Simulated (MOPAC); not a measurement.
# Si2H3OF (SMILES F[Si]O[SiH3]): PM3

What is the vertical ionisation energy of Si2H3OF at PM3? 

The results are computed with MOPAC 23.2.5.

11 further runs of the same task are left out: 1 that didn't finish, 10 set aside as unsound or not needed.

## (1) Starting point

Si2H3OF has 7 atoms, charge 0, and is taken as a singlet. As SMILES, `F[Si]O[SiH3]`. The shape was relaxed beforehand at PM3. This is one conformer, not always the lowest.

Bond lengths: F1–Si2 1.584 Å, Si2–O3 1.603 Å, O3–Si4 1.673 Å, Si4–H5 1.503 Å, Si4–H6 1.502 Å, Si4–H7 1.502 Å. Angles: F1–Si2–O3 99.2°, Si2–O3–Si4 152.1°, O3–Si4–H5 109.2°, O3–Si4–H6 111.8°, O3–Si4–H7 111.8°, H5–Si4–H6 108.0°, H5–Si4–H7 108.0°, H6–Si4–H7 107.9°.

## (2) The harmonic vibrations at PM3

mol.mop reads:

```
PM3 THERMO(298,398,100) FORCE AUX(PRECISION=9) THREADS=1
FH3OSi2 charge 0

F      0.597631 +1    -1.853154 +1     1.601891 +1
Si    -0.439925 +1    -2.185628 +1     0.451670 +1
O     -0.493645 +1    -0.753659 +1    -0.267755 +1
Si    -0.029418 +1     0.846885 +1    -0.413009 +1
H     -0.733119 +1     1.461892 +1    -1.589496 +1
H     -0.386080 +1     1.643750 +1     0.809630 +1
H      1.450312 +1     0.980571 +1    -0.635546 +1
```

Started as:

```sh
mopac mol.mop
```

mol.out:

```text
MOPAC v23.2.5
PM3 CALCULATION RESULTS
[...]
           Empirical Formula: H3 O F Si2  =     7 atoms
      MOLECULAR POINT GROUP   :   Cs
[...]
 DIPOLE           X         Y         Z       TOTAL
 POINT-CHG.     1.506    -0.615    -0.000     1.627
 HYBRID        -1.830     2.359    -0.000     2.985
 SUM           -0.323     1.743    -0.001     1.773
          GRADIENT NORM =   0.07103
[...]
          ZERO POINT ENERGY      18.588 KCAL/MOL
[...]
 FREQUENCY            56.31         Si4 -- H 5         +34.7% (647.3%)      0.0%
[...]
 FREQUENCY            83.86         O 3 -- Si4         +18.8% (315.6%)      0.3%
[...]
 FREQUENCY          1171.53         Si2 -- O 3         +46.4% ( 90.5%)     96.3%
[...]
 FREQUENCY          1934.11         Si4 -- H 7         +49.7% ( 71.3%)     98.6%
[...]
 FREQUENCY          1938.51         Si4 -- H 5         +51.4% ( 72.5%)     99.5%
[...]
 FREQUENCY          1960.87         Si4 -- H 5         +48.8% ( 68.9%)     98.6%
[...]
   TEMP. (K)   PARTITION FUNCTION   H.O.F.    ENTHALPY  HEAT CAPACITY ENTROPY
                                   KCAL/MOL   CAL/MOLE    CAL/K/MOL  CAL/K/MOL
 298.00  VIB.     0.4256D+02                  2122.3233    12.8002    14.5758
         ROT.     0.1063D+06                   888.2803     2.9808    25.9814
         INT.     0.4526D+07                  3010.6036    15.7810    40.5572
         TRA.     0.8838D+27                  1480.4672     4.9680    39.5374
         TOT.                     -161.852    4491.0708    20.7490    80.0946
 298.00  VIB.     0.4256D+02                  2122.3233    12.8002    14.5758
         ROT.     0.1063D+06                   888.2803     2.9808    25.9814
[...]
           FORCE CONSTANT IN CARTESIAN COORDINATES (Millidynes/A)
    ATOM   CHEMICAL       X               Y               Z
   NUMBER   SYMBOL  FORCE CONSTANT  FORCE CONSTANT  FORCE CONSTANT
      1       F        5.457501        0.248361        0.012304
      2      Si        5.706749        5.971790        0.092881
      3       O        1.028777        9.991228        0.435243
      4      Si        3.716798        6.394813        3.452750
      5       H        1.449250        1.063680        0.254205
      6       H        0.842664        0.404229        1.500643
      7       H        0.842982        0.404524        1.500030
[...]
 * JOB ENDED NORMALLY *
[...]
```

It took 0.08 s on 1 thread of Arm Neoverse N1, shared host.

## (3) The doublet cation: the energy at PM3

Edit mol.mop of step 2 so:

```diff
@@ -1,3 +1,3 @@
-PM3 THERMO(298,398,100) FORCE AUX(PRECISION=9) THREADS=1
-FH3OSi2 charge 0
+PM3 DOUBLET 1SCF DISP CHARGE=1 AUX(PRECISION=6) THREADS=1
+
```

Started as:

```sh
mopac mol.mop
```

mol.out, cut to the lines that bear on the results:

```text
MOPAC v23.2.5
PM3 CALCULATION RESULTS
[...]
           Empirical Formula: H3 O F Si2  =     7 atoms
      MOLECULAR POINT GROUP   :   Cs
[...]
     SCF FIELD WAS ACHIEVED
[...]
                              SUM =         20.36577 KCAL/MOL = FINAL HEAT OF FORMATION
          TOTAL ENERGY            =       -920.35303 EV
          ELECTRONIC ENERGY       =      -2042.77336 EV
          CORE-CORE REPULSION     =       1122.42033 EV
          COSMO AREA              =        130.50 SQUARE ANGSTROMS
          COSMO VOLUME            =        124.17 CUBIC ANGSTROMS
          IONIZATION POTENTIAL    =         13.865054 EV
          ALPHA SOMO LUMO (EV)    =        -13.865 -5.909
          BETA  SOMO LUMO (EV)    =        -14.077 -7.740
          NO. OF ALPHA ELECTRONS  =         12
          NO. OF BETA  ELECTRONS  =         11
          MOLECULAR WEIGHT        =         94.1925         POINT GROUP:  Cs
[...]
                             CARTESIAN COORDINATES
   1    F        0.597631000    -1.853154000     1.601891000
   2   Si       -0.439925000    -2.185628000     0.451670000
   3    O       -0.493645000    -0.753659000    -0.267755000
   4   Si       -0.029418000     0.846885000    -0.413009000
   5    H       -0.733119000     1.461892000    -1.589496000
   6    H       -0.386080000     1.643750000     0.809630000
   7    H        1.450312000     0.980571000    -0.635546000
           Empirical Formula: H3 O F Si2  =     7 atoms
      MOLECULAR POINT GROUP   :   Cs
[...]
              NET ATOMIC CHARGES AND DIPOLE CONTRIBUTIONS
  ATOM NO.   TYPE          CHARGE      No. of ELECS.   s-Pop       p-Pop
    1          F          -0.233069        7.2331     1.63211     5.60096
    2         Si           1.362029        2.6380     1.08067     1.55730
    3          O          -0.613213        6.6132     1.71119     4.90202
    4         Si           0.852345        3.1477     0.88369     2.26397
    5          H          -0.114482        1.1145     1.11448
    6          H          -0.126770        1.1268     1.12677
    7          H          -0.126839        1.1268     1.12684
 DIPOLE           X         Y         Z       TOTAL
 POINT-CHG.    -1.980    -4.822    -0.288     5.220
 HYBRID         0.008     0.062    -0.018     0.065
 SUM           -1.972    -4.760    -0.307     5.161
[...]
                    (S**2)  =    0.756579
[...]
 * JOB ENDED NORMALLY *
[...]
```

Wall time 0.04 s (1 thread of Arm Neoverse N1, shared host).

## (4) What came out

At PM3:

```
                                          quantity            value
                     run 2, PM3: heat of formation  -161.9 kcal/mol
            run 2, PM3: lowest harmonic wavenumber          56 cm⁻¹
           run 2, PM3: highest harmonic wavenumber        1961 cm⁻¹
                     run 2, PM3: zero-point energy      77.8 kJ/mol
                      doublet cation: total energy     -33.82235 Eh
        doublet cation: HOMO energy (over α and β)        -13.87 eV
        doublet cation: LUMO energy (over α and β)         -7.74 eV
                 doublet cation: heat of formation    20.4 kcal/mol
                              doublet cation: ⟨S²⟩            0.757
vertical ionisation energy (to the doublet cation)         7.902 eV
```

What this shows: The vertical ionisation energy comes to 7.90 eV (182 kcal/mol). All 15 modes (run 2, PM3) are real, so the shape is a minimum at this level.
